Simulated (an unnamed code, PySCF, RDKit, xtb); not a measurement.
# Si2CBr: a search for the lowest isomer, part 2 of 2

Only the formula Si2CBr is given (odd number of electrons). Aim: find the structure of lowest free energy at 298.15 K, then its properties.

xtb, the unnamed code and PySCF; isolated molecules. The steps go on from the part before.

## 13. Density, orbitals and dipole (PBE0/def2-TZVPD)

The input, input.yaml:

```yaml
crystal:
  periodic: [false, false, false]
  atoms:
    - symbol: C
      position_ang: [0.880757, -0.586421, 0.679504]
    - symbol: Br
      position_ang: [0.135648, 2.607669, -0.517441]
    - symbol: Si
      position_ang: [1.547627, -2.148222, 0.885574]
    - symbol: Si
      position_ang: [-0.050601, 0.851595, 0.887482]
basis:
  gaussian: {orbitals: def2-TZVPD}
hamiltonian: {xc: pbe0}
output: {forces: true, orbitals: {seedname: orbitals}}
magnetization: {spin_polarized: true, initial_magnetization: 1}
```

On the command line:

```console
$ dft run input.yaml --threads 1 --pin off --max-ram 2610MiB --events-out events.jsonl --progress --plain --runs-dir runs
```

What it wrote, shortened:

```text
Warning: RAYON_NUM_THREADS=1 ignored (pool sized by the plan → 1); use --threads N
Functional definition: PBE0
  name "PBE0"
[...]
1238 factors; their error is unknown
[...]
mean field -86820.44929221 eV, -3190.5926624745 hartree, gradient 6.4e-5 eV, S^2 0.762668; 2 other end points of the search recorded, 0 dependent functions left out
[...]
reference -86820.44932654 eV, -3190.5926637361 hartree; 35, 34 occupied and 145, 146 virtual orbitals, 1238 factors
Total energy: -86820.44932654 eV, -3190.5926637361 hartree
Atom 0 at     0.880757    -0.586421     0.679504 Å, force    -0.037221    -0.101449     0.114318 eV/Å
Atom 1 at     0.135648     2.607669    -0.517441 Å, force    -0.021698    -0.305403     0.230932 eV/Å
Atom 2 at     1.547627    -2.148222     0.885574 Å, force    -0.390123     0.836605    -0.069147 eV/Å
Atom 3 at    -0.050601     0.851595     0.887482 Å, force     0.449041    -0.429753    -0.276103 eV/Å
Dipole moment:    -0.048599    -0.116306     0.138497 e Å
```

It took 47 s on 1 thread of Intel Xeon at 2.50GHz (Skylake/Cascade Lake), shared host; peak memory 0.6 GiB.

## 14. Frequencies after a tight-binding relaxation (GFN2-xTB)

The input, start.xyz:

```xyz
4
c686
C      0.880757    -0.586421     0.679504
Br     0.135648     2.607669    -0.517441
Si     1.547627    -2.148222     0.885574
Si    -0.050601     0.851595     0.887482
```

On the command line:

```console
$ xtb start.xyz --gfn 2 --ohess tight --uhf 1
```

What it wrote, shortened:

```text
* xtb version 6.7.1
[...]
          :  # basis functions                  34          :
[...]
          :  # electrons                        19          :
[...]
          :  Hamiltonian                  GFN2-xTB          :
[...]
          :  net charge                          0          :
          :  unpaired electrons                  1          :
[...]
   *** convergence criteria satisfied after 19 iterations ***
[...]
   *** GEOMETRY OPTIMIZATION CONVERGED AFTER 10 ITERATIONS ***
[...]
   *** convergence criteria satisfied after 3 iterations ***
[...]
         ::                     SUMMARY                     ::
         :::::::::::::::::::::::::::::::::::::::::::::::::::::
         :: total energy              -9.538814340651 Eh    ::
         :: gradient norm              0.000341375157 Eh/a0 ::
         :: HOMO-LUMO gap              1.557712639524 eV    ::
         ::.................................................::
         :: SCC energy                -9.607225919717 Eh    ::
         :: -> isotropic ES            0.020833875800 Eh    ::
         :: -> anisotropic ES          0.001037645996 Eh    ::
         :: -> anisotropic XC         -0.023869145785 Eh    ::
         :: -> dispersion             -0.003995185102 Eh    ::
         :: repulsion energy           0.068411579066 Eh    ::
         :: add. restraining           0.000000000000 Eh    ::
         :: total charge               0.000000000108 e     ::
         :::::::::::::::::::::::::::::::::::::::::::::::::::::
[...]
        10        1.0000           -0.2951697              -8.0320 (HOMO)
        11                         -0.2379252              -6.4743 (LUMO)
[...]
     #   Z          covCN         q      C6AA      α(0)
Molecule has the following symmetry elements: (sigma)
It seems to be the Cs point group
     1   6 C        1.772    -0.295    40.361    10.271
     2  35 Br       0.817    -0.390   195.796    22.560
     3  14 Si       0.893     0.298   228.820    32.871
     4  14 Si       1.710     0.387   185.298    28.936
[...]
          | TOTAL ENERGY               -9.538814340572 Eh   |
          | TOTAL ENTHALPY             -9.526243376863 Eh   |
          | TOTAL FREE ENERGY          -9.565049250002 Eh   |
          | GRADIENT NORM               0.000341894652 Eh/α |
[...]
```

## 15. Electronic excitations (TD-PBE0/def2-SVPD)

The input, input.py:

```python
from pyscf import gto, dft, tdscf

mol = gto.M(
    atom=[
    ('C', (0.880757, -0.586421, 0.679504)),
    ('Br', (0.135648, 2.607669, -0.517441)),
    ('Si', (1.547627, -2.148222, 0.885574)),
    ('Si', (-0.050601, 0.851595, 0.887482)),
],
    spin=1,
    max_memory=1860,
    basis='def2-svpd',
    verbose=3,
)

myscf = dft.UKS(mol, xc='pbe0')
myscf = myscf.density_fit(auxbasis='def2-universal-jkfit')
myscf.grids.level = 2
myscf.max_cycle = 100
myscf.kernel()
if not myscf.converged:
    myscf = myscf.newton().run(myscf.mo_coeff, myscf.mo_occ)

e_tot = myscf.e_tot
print(f'total energy: {e_tot:.8f} hartree')

td = myscf.TDA()
td.nstates = 5
td.kernel()
td.analyze()
roots = td.e * 27.211386
osc = td.oscillator_strength()
print('state   eV      nm      f')
for i, (w, f) in enumerate(zip(roots, osc), 1):
    print('%3d %9.4f %8.1f %9.5f' % (i, w, 1239.842 / w, f))
```

On the command line:

```console
$ OMP_NUM_THREADS=1 python input.py
```

What it wrote:

```text
WARN: HOMO -0.205947928156863 >= LUMO -0.205947928156863

converged SCF energy = -3190.04495301622  <S^2> = 0.76172459  2S+1 = 2.0116904
total energy: -3190.04495302 hartree
Excitation energies (eV)
[1.48742553 1.51449663 2.12566524 2.40785638 2.54230631]

** Excitation energies and oscillator strengths **
state   eV      nm      f
  1    1.4874    833.5   0.01280
  2    1.5145    818.6   0.00025
  3    2.1257    583.3   0.00283
  4    2.4079    514.9   0.00020
  5    2.5423    487.7   0.00001
```

The roots found:

```
excited state  energy (eV)  strength
            1        1.487    0.0128
            2        1.514    0.0003
            3        2.126    0.0028
            4        2.408    0.0002
            5        2.542    0.0000
```

## 16. The cation at the same geometry (PBE0/def2-TZVPD)

The input, input.yaml:

```yaml
crystal:
  periodic: [false, false, false]
  atoms:
    - {symbol: C, position_ang: [0.880757, -0.586421, 0.679504]}
    - {symbol: Br, position_ang: [0.135648, 2.607669, -0.517441]}
    - {symbol: Si, position_ang: [1.547627, -2.148222, 0.885574]}
    - {symbol: Si, position_ang: [-0.050601, 0.851595, 0.887482]}
basis:
  gaussian: {orbitals: def2-TZVPD}
total_charge: 1
hamiltonian: {xc: pbe0}
```

On the command line:

```console
$ dft run input.yaml --threads 1 --pin off --max-ram 2610MiB --events-out events.jsonl --progress --plain --runs-dir runs
```

What it wrote:

```text
Warning: RAYON_NUM_THREADS=1 ignored (pool sized by the plan → 1); use --threads N
[... 2 set-up lines as earlier in the session ...]
  parameter a = 0.25
  parameter kappa = 0.804
  parameter beta = 0.06672455060314922
  exchange = (1 - a)*pbe_x(kappa = kappa, mu = beta*pi^2/3) + a*exact_x
  correlation = pbe_c(beta = beta)
1238 factors; their error is unknown
mean field evaluation 1: about -86790.0184 eV, gradient 9.1e1 eV
mean field evaluation 2: about -86713.6743 eV, gradient 1.4e2 eV
mean field evaluation 4: about -86793.3603 eV, gradient 6.1e1 eV
mean field evaluation 8: about -86811.5840 eV, gradient 2.2e0 eV
mean field evaluation 16: about -86811.9369 eV, gradient 6.7e-3 eV
mean field -86811.93691673 eV, -3190.2798384455 hartree, gradient 1.2e-5 eV, S^2 0.000000; 0 other end points of the search recorded, 0 dependent functions left out
reference -86811.93694597 eV, -3190.2798395202 hartree; 34, 34 occupied and 146, 146 virtual orbitals, 1238 factors
Total energy: -86811.93694597 eV, -3190.2798395202 hartree
```

Run time: 13 s. Hardware: 1 thread of Intel Xeon at 2.50GHz (Skylake/Cascade Lake), shared host; peak memory 0.45 GiB.

Difference from the parent: 8.51 eV. Only this spin of the product was run; a higher spin can lie lower.

## 17. The anion at the same geometry (PBE0/def2-TZVPD)

input.yaml, as its differences from that of step 16:

```diff
@@ -8,4 +8,8 @@
 basis:
-  gaussian: {orbitals: def2-TZVPD}
-total_charge: 1
-hamiltonian: {xc: pbe0}
+  gaussian:
+    orbitals: def2-TZVPD
+total_charge: -1
+hamiltonian:
+  xc: {name: PBE0}
+scf:
+  lower_state_search: off
```

On the command line:

```console
$ dft run input.yaml --threads 1 --pin off --max-ram 2610MiB --events-out events.jsonl --progress --plain --runs-dir runs
```

What it wrote, shortened:

```text
Warning: RAYON_NUM_THREADS=1 ignored (pool sized by the plan → 1); use --threads N
[... 2 set-up lines as earlier in the session ...]
[...]
1238 factors; their error is unknown
[...]
mean field -86822.99284165 eV, -3190.6861361925 hartree, gradient 5.7e-6 eV, S^2 0.000000; 0 other end points of the search recorded, 0 dependent functions left out
reference -86822.99287608 eV, -3190.6861374575 hartree; 35, 35 occupied and 145, 145 virtual orbitals, 1238 factors
Total energy: -86822.99287608 eV, -3190.6861374575 hartree
Checks for a lower state left out: stability, starts, cluster_reference, orbital_swaps, neighbouring_geometries, increment
```

Wall time 8.4 s (1 thread of Intel Xeon at 2.50GHz (Skylake/Cascade Lake), shared host); peak memory 0.45 GiB.

Parent less the species with the added electron: 2.54 eV.

## 18. The quartet at the same geometry (PBE0/def2-TZVPD)

input.yaml, as its differences from that of step 17:

```diff
@@ -10,6 +10,6 @@
     orbitals: def2-TZVPD
-total_charge: -1
+magnetization:
+  spin_polarized: true
+  initial_magnetization: 3
 hamiltonian:
-  xc: {name: PBE0}
-scf:
-  lower_state_search: off
+  xc: pbe0
```

On the command line:

```console
$ dft run input.yaml --threads 1 --pin off --max-ram 2610MiB --events-out events.jsonl --progress --plain --runs-dir runs
```

What it wrote, shortened:

```text
Warning: RAYON_NUM_THREADS=1 ignored (pool sized by the plan → 1); use --threads N
[... 7 set-up lines as earlier in the session ...]
1238 factors; their error is unknown
mean field evaluation 1: about -86802.7072 eV, gradient 5.2e1 eV
mean field evaluation 2: about -86742.9636 eV, gradient 8.9e1 eV
mean field evaluation 4: about -86817.7474 eV, gradient 4.2e0 eV
mean field evaluation 8: about -86818.0077 eV, gradient 5.9e-1 eV
mean field evaluation 16: about -86818.3657 eV, gradient 2.8e-2 eV
mean field evaluation 32: about -86818.3723 eV, gradient 7.0e-2 eV
mean field evaluation 64: about -86818.3853 eV, gradient 2.8e-1 eV
mean field -86818.38619830 eV, -3190.5168451716 hartree, gradient 4.5e-6 eV, S^2 3.762385; 6 other end points of the search recorded, 0 dependent functions left out
reference -86818.38623383 eV, -3190.5168464775 hartree; 36, 33 occupied and 144, 147 virtual orbitals, 1238 factors
Total energy: -86818.38623383 eV, -3190.5168464775 hartree
```

It took 2.9 min on 1 thread of Intel Xeon at 2.50GHz (Skylake/Cascade Lake), shared host; peak memory 0.81 GiB.

It lies 2.06 eV above the doublet.

## 19. Stability of the SCF solution (PBE0/def2-SVP)

The input, input.xyz:

```xyz
4

C      0.880757    -0.586421     0.679504
Br     0.135648     2.607669    -0.517441
Si     1.547627    -2.148222     0.885574
Si    -0.050601     0.851595     0.887482
```

The input, calc.py:

```python
from pyscf import gto, dft

molecule = gto.M(
    atom='input.xyz',
    basis='def2-svp',
    spin=1,
    verbose=3,
    max_memory=1860,
)

myscf = dft.UKS(molecule, xc='pbe0')
myscf = myscf.density_fit(auxbasis='def2-universal-jkfit')
myscf.max_cycle = 100
myscf.grids.level = 3
myscf.kernel()
if not myscf.converged:
    myscf = myscf.newton().run(myscf.mo_coeff, myscf.mo_occ)

e_tot = myscf.e_tot
print('E(%s) = %.9f' % ('PBE0', e_tot))
mo_i, mo_e, stable_i, stable_e = myscf.stability(internal=True, external=True, return_status=True)
print('stable: internal', stable_i, 'external', stable_e)
```

On the command line:

```console
$ OMP_NUM_THREADS=1 python calc.py
```

What it wrote:

```text
WARN: HOMO -0.205388353164941 >= LUMO -0.205388353164941

converged SCF energy = -3190.03734813208  <S^2> = 0.76078917  2S+1 = 2.0107602
E(PBE0) = -3190.037348132
<class 'pyscf.df.df_jk.DFUKS'> wavefunction is stable in the internal stability analysis
<class 'pyscf.df.df_jk.DFUKS'> wavefunction is stable in the real -> complex stability analysis
<class 'pyscf.df.df_jk.DFUKS'> wavefunction has an UHF/UKS -> GHF/GKS instability
stable: internal True external False
```

The stability test raises a flag; for an open shell a flag towards a general spinor solution can be the free rotation of the spin.

## 20. Summary of results

This closing draws on all 2 parts.

| quantity | value |
| --- | --- |
| lowest structure found | [Si]=C=[Si]Br, doublet, Cs |
| next finalist | [Br][C]1[Si][Si]1 ‡, doublet, 7.7 kcal/mol higher in G |
| share at equilibrium, among the finalists | 100.0 % |
| funnel | 22 starts, 6 minima at GFN2-xTB, 4 screening runs, 3 relaxed, 2 ranked |
| harmonic wavenumbers, lowest and highest (PBE-D3(BJ)/def2-SVP) | 55 and 1290 cm⁻¹ |
| rotational constants, same geometry | 0.5977, 0.02783, 0.02659 cm⁻¹ |
| dipole moment (PBE0/def2-TZVPD) | 0.90 D |
| HOMO energy (highest over α and β) (PBE0/def2-TZVPD) | -6.71 eV |
| LUMO energy (lowest over α and β) (PBE0/def2-TZVPD) | -4.11 eV |
| lowest excitation (TD-PBE0/def2-SVPD) | 1.49 eV (f = 0.013) |
| vertical ionisation energy (to the singlet cation) | 8.51 eV |
| vertical electron affinity | 2.54 eV |
| vertical quartet less doublet | +2.06 eV |

In words: `[Si]=C=[Si]Br` comes out lowest. The margin of 7.7 kcal/mol over the next finalist is beyond the usual error of the last level; it says nothing of structures that weren't ranked. GFN2-xTB, HF/STO-3G, r2SCAN-D4/def2-SVP, PBE-D3(BJ)/def2-SVP, HF/def2-SVP and MP2/def2-SVP already put its bonding pattern lowest among the structures in one piece. 2 minima inside the window were never screened. The stability test raises a flag; for an open shell a flag towards a general spinor solution can be the free rotation of the spin. The search is not exhaustive (a finite list of starts, one conformer a finalist), so a lower isomer can't be ruled out.

‡ marks the bonded skeleton alone, with all bonds drawn single: no Lewis structure was assigned that passes a check against the bond lengths.
